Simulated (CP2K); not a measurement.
# C6H12O2 (tert-butyl acetate), step by step

Wanted: a geometry optimisation (PM3), then a structure relaxation (PM3), then a structure relaxation (PM3), then a geometry optimisation (PM3), then a structure relaxation (PM3), then a geometry optimisation (PM3) of C6H12O2 (tert-butyl acetate). 

The calculation is run with CP2K 2026.2.

1 further run of the same task is left out (set aside as unsound or not needed).

## 1. The system as given

The species is C6H12O2 (20 atoms), meant as a singlet with charge 0. SMILES: `CC(=O)OC(C)(C)C`. One bond was lengthened or shortened from a relaxed shape. The run starts from this shape.

Some bond lengths: C1–C2 1.512 Å, C2–O3 1.204 Å, C2–O4 1.329 Å, O4–C5 1.452 Å, C5–C6 1.528 Å, C5–C7 1.529 Å, C5–C8 1.528 Å, C1–H9 1.086 Å, C1–H10 0.980 Å, C1–H11 1.085 Å, C6–H12 1.088 Å, C6–H13 1.086 Å, C6–H14 1.086 Å, C7–H15 1.086 Å, C7–H16 1.087 Å, C7–H17 1.086 Å. Some angles: C1–C2–O3 124.0°, C1–C2–O4 110.1°, O3–C2–O4 125.9°, C2–O4–C5 121.7°, O4–C5–C6 110.2°, O4–C5–C7 104.1°, O4–C5–C8 110.1°, C6–C5–C7 110.6°, C6–C5–C8 111.2°, C7–C5–C8 110.6°.

## 2. A structure relaxation at PM3 (held atoms (10, 1), held value 0.9795 angstrom, restraint k 0.5 a.u.) (run 1)

File qs.inp:

```
&GLOBAL
   PROJECT_NAME qs
   RUN_TYPE GEO_OPT
   PRINT_LEVEL LOW
&END
&FORCE_EVAL
   METHOD Quickstep
   &DFT
      CHARGE 0
      MULTIPLICITY 1
      ! Quickstep
      &QS
         METHOD PM3
         EPS_DEFAULT 1.0E-10
         &SE
            &COULOMB
               CUTOFF [angstrom] 50
               RC_RANGE [angstrom] 0
            &END
            &EXCHANGE
               CUTOFF [angstrom] 50
               RC_RANGE [angstrom] 0
            &END
         &END
      &END
      ! no periodic images
      &POISSON
         PERIODIC NONE
         POISSON_SOLVER ANALYTIC
      &END
      ! self-consistent field
      &SCF
         SCF_GUESS ATOMIC
         EPS_SCF 1.0E-06
         MAX_SCF 100
         ADDED_MOS 4
         &DIAGONALIZATION
            ALGORITHM STANDARD
         &END
         &MIXING
            METHOD DIRECT_P_MIXING
            ALPHA 0.4
         &END
      &END
      ! extra output
      &PRINT
         &MOMENTS
            PERIODIC F
            REFERENCE COM
            MAX_MOMENT 1
         &END
         &MULLIKEN OFF
         &END
         &HIRSHFELD OFF
         &END
      &END
   &END
   ! structure
   &SUBSYS
      &CELL
         ABC [angstrom] 13.9 11.8 12.8
         PERIODIC NONE
      &END
      &COORD
         C      2.435353     0.346079    -1.732778
         C      1.312643    -0.371541    -1.019158
         O      1.168973    -1.566631    -1.022818
         O      0.521193     0.507829    -0.412798
         C     -0.655077     0.090899     0.329432
         C     -1.636717    -0.624941    -0.597358
         C     -1.255617     1.400819     0.839692
         C     -0.247187    -0.804631     1.498562
         H      3.340963    -0.250191    -1.674198
         H      2.190650     0.444300    -2.676120
         H      2.590773     1.329419    -1.301388
         H     -1.870117     0.005619    -1.452728
         H     -1.208637    -1.557511    -0.954218
         H     -2.554987    -0.841711    -0.058638
         H     -2.149047     1.197899     1.422632
         H     -1.516157     2.043229     0.002782
         H     -0.535917     1.922609     1.464112
         H     -1.118277    -1.030731     2.107012
         H      0.492673    -0.298891     2.115672
         H      0.178143    -1.734651     1.131712
      &END
      &TOPOLOGY
         &CENTER_COORDINATES
         &END
      &END
      &COLVAR
         &DISTANCE
            ATOMS 10 1
         &END
      &END
   &END
&END
&MOTION
   &GEO_OPT
      OPTIMIZER BFGS
      MAX_ITER 100
      MAX_FORCE 0.001
      RMS_FORCE 6.7E-04
   &END
   &CONSTRAINT
      &COLLECTIVE
         COLVAR 1
         INTERMOLECULAR T
         TARGET [angstrom] 0.9795
         &RESTRAINT
            K 0.5
         &END
      &END
   &END
   ! extra output
   &PRINT
      &TRAJECTORY
         &EACH
            GEO_OPT 1
         &END
      &END
      &FORCES ON
         &EACH
            GEO_OPT 1
         &END
      &END
      &RESTART OFF
      &END
      &RESTART_HISTORY OFF
      &END
   &END
&END
```

Run with:

```console
$ OMP_NUM_THREADS=1 cp2k.psmp -i qs.inp -o qs.out
```

Output:

```text
CP2K| version string:                                       CP2K version 2026.2
[...]
 GLOBAL| Method name                                                        CP2K
[...]
 GLOBAL| Run type                                                        GEO_OPT
[...]
                             - Atoms:                                         20
[...]
                             - Spherical basis functions:                     44
[...]
 Number of electrons:                                                         48
[...]
     1 P_Mix/Diag. 0.40E+00    0.0     0.77705272       -40.8014334681 -4.08E+01
[...]
  *** SCF run converged in    17 steps ***
[...]
 ENERGY| Total FORCE_EVAL ( QS ) energy [hartree]            -54.533833807112671
[...]
 OPT| Step number                                                              0
[...]
 OPT| Total energy [hartree]                                      -54.5338338071
[...]
 OPT| Step number                                                             25
[...]
 OPT| Total energy [hartree]                                      -54.5425013002
[...]
 OPT| Step number                                                             26
[...]
 OPT| Total energy [hartree]                                      -54.5425017286
[...]
 ***                    GEOMETRY OPTIMIZATION COMPLETED                      ***
[...]
     7 DIIS/Diag.  0.45E-06    0.0     0.00000074       -54.5446735852 -4.01E-11
  *** SCF run converged in     7 steps ***
  Core-core repulsion energy [eV]:                           5496.61839159864485
  Core Hamiltonian energy [eV]:                             -2294.97935367236278
  Two-electron integral energy [eV]:                        -9371.75017636931261
  Electronic energy [eV]:                                   -6980.85444185701908
  Total energy [eV]:                                        -1484.23605025837401
  Atomic reference energy [eV]:                              1479.68443563842993
  Heat of formation [kcal/mol]:                              -104.96273497176763
[...]
 SE_DIPOLE| Moment [Debye]          0.16255623      -1.74358617      -0.21402545
 SE_DIPOLE| Derivative [a.u.]       0.00000000       0.00000000       0.00000000
 ENERGY| Total FORCE_EVAL ( QS ) energy [hartree]            -54.542501728562193
[...]
```

Wall time 1.1 s (1 thread of Arm Neoverse V1, shared host).

Step by step:

| step | energy from the first frame kept (eV) |
| --- | --- |
| 1 | 0.0000 |
| 3 | -0.2087 |
| 5 | -0.2220 |
| 7 | -0.2256 |
| 9 | -0.2262 |
| 11 | -0.2269 |
| 13 | -0.2275 |
| 15 | -0.2278 |
| 17 | -0.2280 |
| 19 | -0.2282 |
| 21 | -0.2284 |
| 23 | -0.2285 |
| 25 | -0.2286 |
| 27 | -0.2286 |

After the run. Some bond lengths: C1–C2 1.510 Å, C2–O3 1.215 Å, C2–O4 1.360 Å, O4–C5 1.448 Å, C5–C6 1.530 Å, C5–C7 1.537 Å, C5–C8 1.530 Å, C1–H9 1.102 Å, C1–H10 1.014 Å, C1–H11 1.102 Å, C6–H12 1.098 Å, C6–H13 1.098 Å, C6–H14 1.098 Å, C7–H15 1.098 Å, C7–H16 1.098 Å, C7–H17 1.098 Å. Some angles: C1–C2–O3 126.3°, C1–C2–O4 111.8°, O3–C2–O4 121.9°, C2–O4–C5 123.1°, O4–C5–C6 112.1°, O4–C5–C7 102.5°, O4–C5–C8 112.1°, C6–C5–C7 109.4°, C6–C5–C8 110.9°, C7–C5–C8 109.4°.

## 3. A structure relaxation at PM3 (held atoms (10, 1), held value 1.0339 angstrom, restraint k 0.5 a.u.) (run 2)

File molecule.inp:

```
&GLOBAL
  PROJECT molecule
  RUN_TYPE GEO_OPT
  PRINT_LEVEL LOW
&END GLOBAL
&FORCE_EVAL
  METHOD Quickstep
  &DFT
    &QS
      METHOD PM3
      EPS_DEFAULT 1.0E-10
      &SE
        &COULOMB
          CUTOFF [angstrom] 50
          RC_RANGE [angstrom] 0
        &END COULOMB
        &EXCHANGE
          CUTOFF [angstrom] 50
          RC_RANGE [angstrom] 0
        &END EXCHANGE
      &END SE
    &END QS
    &POISSON
      PERIODIC NONE
      POISSON_SOLVER ANALYTIC
    &END POISSON
    &SCF
      SCF_GUESS ATOMIC
      EPS_SCF 1.0E-06
      MAX_SCF 100
      ADDED_MOS 4
      &DIAGONALIZATION
        ALGORITHM STANDARD
      &END DIAGONALIZATION
      &MIXING
        METHOD DIRECT_P_MIXING
        ALPHA 0.4
      &END MIXING
    &END SCF
    &PRINT
      &MOMENTS
        PERIODIC F
        REFERENCE COM
        MAX_MOMENT 1
      &END MOMENTS
      &MULLIKEN OFF
      &END MULLIKEN
      &HIRSHFELD OFF
      &END HIRSHFELD
    &END PRINT
  &END DFT
  &SUBSYS
    &CELL
      ABC 13.9 11.8 12.8
      PERIODIC NONE
    &END CELL
    &COORD
      C      2.448943     0.340623    -1.680387
      C      1.326233    -0.376997    -0.966767
      O      1.182563    -1.572087    -0.970427
      O      0.534783     0.502373    -0.360407
      C     -0.641487     0.085443     0.381823
      C     -1.623127    -0.630397    -0.544967
      C     -1.242027     1.395363     0.892083
      C     -0.233597    -0.810087     1.550953
      H      3.354553    -0.255647    -1.621807
      H      2.190650     0.444300    -2.676120
      H      2.604363     1.323963    -1.248997
      H     -1.856527     0.000163    -1.400337
      H     -1.195047    -1.562967    -0.901827
      H     -2.541397    -0.847167    -0.006247
      H     -2.135457     1.192443     1.475023
      H     -1.502567     2.037773     0.055173
      H     -0.522327     1.917153     1.516503
      H     -1.104687    -1.036187     2.159403
      H      0.506263    -0.304347     2.168063
      H      0.191733    -1.740107     1.184103
    &END COORD
    &TOPOLOGY
      &CENTER_COORDINATES
      &END CENTER_COORDINATES
    &END TOPOLOGY
    &COLVAR
      &DISTANCE
        ATOMS 10 1
      &END DISTANCE
    &END COLVAR
  &END SUBSYS
&END FORCE_EVAL
&MOTION
  &GEO_OPT
    OPTIMIZER BFGS
    MAX_ITER 100
    MAX_FORCE 0.001
    RMS_FORCE 6.7E-04
  &END GEO_OPT
  &CONSTRAINT
    &COLLECTIVE
      COLVAR 1
      INTERMOLECULAR T
      TARGET [angstrom] 1.0339
      &RESTRAINT
        K 0.5
      &END RESTRAINT
    &END COLLECTIVE
  &END CONSTRAINT
  &PRINT
    &TRAJECTORY
      &EACH
        GEO_OPT 1
      &END EACH
    &END TRAJECTORY
    &FORCES ON
      &EACH
        GEO_OPT 1
      &END EACH
    &END FORCES
    &RESTART OFF
    &END RESTART
    &RESTART_HISTORY OFF
    &END RESTART_HISTORY
  &END PRINT
&END MOTION
```

Run with:

```console
$ OMP_NUM_THREADS=1 cp2k.psmp -i molecule.inp > molecule.out 2>&1
```

Output:

```text
CP2K| version string:                                       CP2K version 2026.2
[...]
 GLOBAL| Method name                                                        CP2K
[...]
 GLOBAL| Run type                                                        GEO_OPT
[...]
                             - Atoms:                                         20
[...]
                             - Spherical basis functions:                     44
[...]
 Number of electrons:                                                         48
[...]
     1 P_Mix/Diag. 0.40E+00    0.0     0.77967437       -40.8276310750 -4.08E+01
[...]
  *** SCF run converged in    17 steps ***
[...]
 ENERGY| Total FORCE_EVAL ( QS ) energy [hartree]            -54.541677005976638
[...]
 OPT| Step number                                                              0
[...]
 OPT| Total energy [hartree]                                      -54.5416770060
[...]
 OPT| Step number                                                             25
[...]
 OPT| Total energy [hartree]                                      -54.5475713480
[...]
 OPT| Step number                                                             26
[...]
 OPT| Total energy [hartree]                                      -54.5475717072
[...]
 ***                    GEOMETRY OPTIMIZATION COMPLETED                      ***
[...]
     7 DIIS/Diag.  0.25E-06    0.0     0.00000043       -54.5481285251 -1.58E-11
  *** SCF run converged in     7 steps ***
  Core-core repulsion energy [eV]:                           5494.83062140014590
  Core Hamiltonian energy [eV]:                             -2294.87440660115817
  Two-electron integral energy [eV]:                        -9368.57255750328841
  Electronic energy [eV]:                                   -6979.16068535280283
  Total energy [eV]:                                        -1484.33006395265625
  Atomic reference energy [eV]:                              1479.68443563842993
  Heat of formation [kcal/mol]:                              -107.13074243738714
[...]
 SE_DIPOLE| Moment [Debye]          0.16307990      -1.74891465      -0.19078793
 SE_DIPOLE| Derivative [a.u.]       0.00000000       0.00000000       0.00000000
 ENERGY| Total FORCE_EVAL ( QS ) energy [hartree]            -54.547571707182883
[...]
```

Run time: 1.1 s. Hardware: 1 thread of Arm Neoverse V1, shared host.

Steps, from the record of the run:

| step | energy from the first frame kept (eV) |
| --- | --- |
| 1 | 0.0000 |
| 3 | -0.0820 |
| 5 | -0.0935 |
| 7 | -0.0966 |
| 9 | -0.0972 |
| 11 | -0.0980 |
| 13 | -0.0984 |
| 15 | -0.0987 |
| 17 | -0.0989 |
| 19 | -0.0991 |
| 21 | -0.0993 |
| 23 | -0.0994 |
| 25 | -0.0995 |
| 27 | -0.0995 |

After the run. Some bond lengths: C1–C2 1.509 Å, C2–O3 1.215 Å, C2–O4 1.360 Å, O4–C5 1.448 Å, C5–C6 1.530 Å, C5–C7 1.537 Å, C5–C8 1.530 Å, C1–H9 1.100 Å, C1–H10 1.052 Å, C1–H11 1.100 Å, C6–H12 1.098 Å, C6–H13 1.098 Å, C6–H14 1.098 Å, C7–H15 1.098 Å, C7–H16 1.098 Å, C7–H17 1.098 Å. Some angles: C1–C2–O3 126.3°, C1–C2–O4 111.8°, O3–C2–O4 121.9°, C2–O4–C5 123.1°, O4–C5–C6 112.1°, O4–C5–C7 102.5°, O4–C5–C8 112.1°, C6–C5–C7 109.4°, C6–C5–C8 110.9°, C7–C5–C8 109.4°.

## 4. A geometry optimisation at PM3 (held atoms (10, 1), held value 1.0883 angstrom, restraint k 0.5 a.u.) (run 3)

File calc.inp:

```
&GLOBAL
  PROJECT_NAME calc
  RUN_TYPE GEO_OPT
  PRINT_LEVEL LOW
&END GLOBAL

&FORCE_EVAL
  METHOD QS
  &DFT
    CHARGE 0
    MULTIPLICITY 1
    &QS
      METHOD PM3
      EPS_DEFAULT 1.0E-10
      &SE
        &COULOMB
          CUTOFF [angstrom] 50
          RC_RANGE [angstrom] 0
        &END COULOMB
        &EXCHANGE
          CUTOFF [angstrom] 50
          RC_RANGE [angstrom] 0
        &END EXCHANGE
      &END SE
    &END QS
    &POISSON
      PERIODIC NONE
      POISSON_SOLVER ANALYTIC
    &END POISSON
    &SCF
      SCF_GUESS ATOMIC
      EPS_SCF 1.0E-06
      MAX_SCF 100
      ADDED_MOS 4
      &DIAGONALIZATION
        ALGORITHM STANDARD
      &END DIAGONALIZATION
      &MIXING
        METHOD DIRECT_P_MIXING
        ALPHA 0.4
      &END MIXING
    &END SCF
    &PRINT
      &MOMENTS
        PERIODIC F
        REFERENCE COM
        MAX_MOMENT 1
      &END MOMENTS
      &MULLIKEN OFF
      &END MULLIKEN
      &HIRSHFELD OFF
      &END HIRSHFELD
    &END PRINT
  &END DFT
  &SUBSYS
    &CELL
      ABC [angstrom] 13.9 11.8 12.9
      PERIODIC NONE
    &END CELL
    &COORD
      C      2.462534     0.335168    -1.627995
      C      1.339824    -0.382452    -0.914375
      O      1.196154    -1.577542    -0.918035
      O      0.548374     0.496918    -0.308015
      C     -0.627896     0.079988     0.434215
      C     -1.609536    -0.635852    -0.492575
      C     -1.228436     1.389908     0.944475
      C     -0.220006    -0.815542     1.603345
      H      3.368144    -0.261102    -1.569415
      H      2.190650     0.444300    -2.676120
      H      2.617954     1.318508    -1.196605
      H     -1.842936    -0.005292    -1.347945
      H     -1.181456    -1.568422    -0.849435
      H     -2.527806    -0.852622     0.046145
      H     -2.121866     1.186988     1.527415
      H     -1.488976     2.032318     0.107565
      H     -0.508736     1.911698     1.568895
      H     -1.091096    -1.041642     2.211795
      H      0.519854    -0.309802     2.220455
      H      0.205324    -1.745562     1.236495
    &END COORD
    &TOPOLOGY
      &CENTER_COORDINATES
      &END CENTER_COORDINATES
    &END TOPOLOGY
    &COLVAR
      &DISTANCE
        ATOMS 10 1
      &END DISTANCE
    &END COLVAR
  &END SUBSYS
&END FORCE_EVAL

&MOTION
  &GEO_OPT
    OPTIMIZER BFGS
    MAX_ITER 100
    MAX_FORCE 0.001
    RMS_FORCE 6.7E-04
  &END GEO_OPT
  &CONSTRAINT
    &COLLECTIVE
      COLVAR 1
      INTERMOLECULAR T
      TARGET [angstrom] 1.0883
      &RESTRAINT
        K 0.5
      &END RESTRAINT
    &END COLLECTIVE
  &END CONSTRAINT
  &PRINT
    &TRAJECTORY
      &EACH
        GEO_OPT 1
      &END EACH
    &END TRAJECTORY
    &FORCES ON
      &EACH
        GEO_OPT 1
      &END EACH
    &END FORCES
    &RESTART OFF
    &END RESTART
    &RESTART_HISTORY OFF
    &END RESTART_HISTORY
  &END PRINT
&END MOTION
```

Run with:

```console
$ OMP_NUM_THREADS=1 cp2k.psmp -i calc.inp > calc.out 2>&1
```

Output:

```text
CP2K| version string:                                       CP2K version 2026.2
[...]
 GLOBAL| Method name                                                        CP2K
[...]
 GLOBAL| Run type                                                        GEO_OPT
[...]
                             - Atoms:                                         20
[...]
                             - Spherical basis functions:                     44
[...]
 Number of electrons:                                                         48
[...]
     1 P_Mix/Diag. 0.40E+00    0.0     0.78207888       -40.8495613263 -4.08E+01
[...]
  *** SCF run converged in    17 steps ***
[...]
 ENERGY| Total FORCE_EVAL ( QS ) energy [hartree]            -54.544471984263325
[...]
 OPT| Step number                                                              0
[...]
 OPT| Total energy [hartree]                                      -54.5444719843
[...]
 OPT| Step number                                                             25
[...]
 OPT| Total energy [hartree]                                      -54.5494923758
[...]
 OPT| Step number                                                             26
[...]
 OPT| Total energy [hartree]                                      -54.5494927928
[...]
 ***                    GEOMETRY OPTIMIZATION COMPLETED                      ***
[...]
     7 DIIS/Diag.  0.32E-06    0.0     0.00000056       -54.5495037870 -2.69E-11
  *** SCF run converged in     7 steps ***
  Core-core repulsion energy [eV]:                           5492.96384546835179
  Core Hamiltonian energy [eV]:                             -2294.73031048259054
  Two-electron integral energy [eV]:                        -9365.20204343556907
  Electronic energy [eV]:                                   -6977.33133220037598
  Total energy [eV]:                                        -1484.36748673202305
  Atomic reference energy [eV]:                              1479.68443563842993
  Heat of formation [kcal/mol]:                              -107.99373229935665
[...]
 SE_DIPOLE| Moment [Debye]          0.16404365      -1.75479252      -0.16823615
 SE_DIPOLE| Derivative [a.u.]       0.00000000       0.00000000       0.00000000
 ENERGY| Total FORCE_EVAL ( QS ) energy [hartree]            -54.549492792844426
[...]
```

It took 1.1 s on 1 thread of Arm Neoverse V1, shared host.

The path in brief:

| step | energy from the first frame kept (eV) |
| --- | --- |
| 1 | 0.0000 |
| 3 | -0.0295 |
| 5 | -0.0395 |
| 7 | -0.0427 |
| 9 | -0.0433 |
| 11 | -0.0441 |
| 13 | -0.0445 |
| 15 | -0.0448 |
| 17 | -0.0451 |
| 19 | -0.0453 |
| 21 | -0.0455 |
| 23 | -0.0456 |
| 25 | -0.0456 |
| 27 | -0.0457 |

After the run. Some bond lengths: C1–C2 1.507 Å, C2–O3 1.216 Å, C2–O4 1.360 Å, O4–C5 1.448 Å, C5–C6 1.530 Å, C5–C7 1.537 Å, C5–C8 1.530 Å, C1–H9 1.098 Å, C1–H10 1.091 Å, C1–H11 1.098 Å, C6–H12 1.098 Å, C6–H13 1.098 Å, C6–H14 1.098 Å, C7–H15 1.098 Å, C7–H16 1.098 Å, C7–H17 1.098 Å. Some angles: C1–C2–O3 126.3°, C1–C2–O4 111.8°, O3–C2–O4 121.9°, C2–O4–C5 123.1°, O4–C5–C6 112.1°, O4–C5–C7 102.5°, O4–C5–C8 112.1°, C6–C5–C7 109.4°, C6–C5–C8 110.9°, C7–C5–C8 109.4°.

(Part 1 of 2 ends here.)
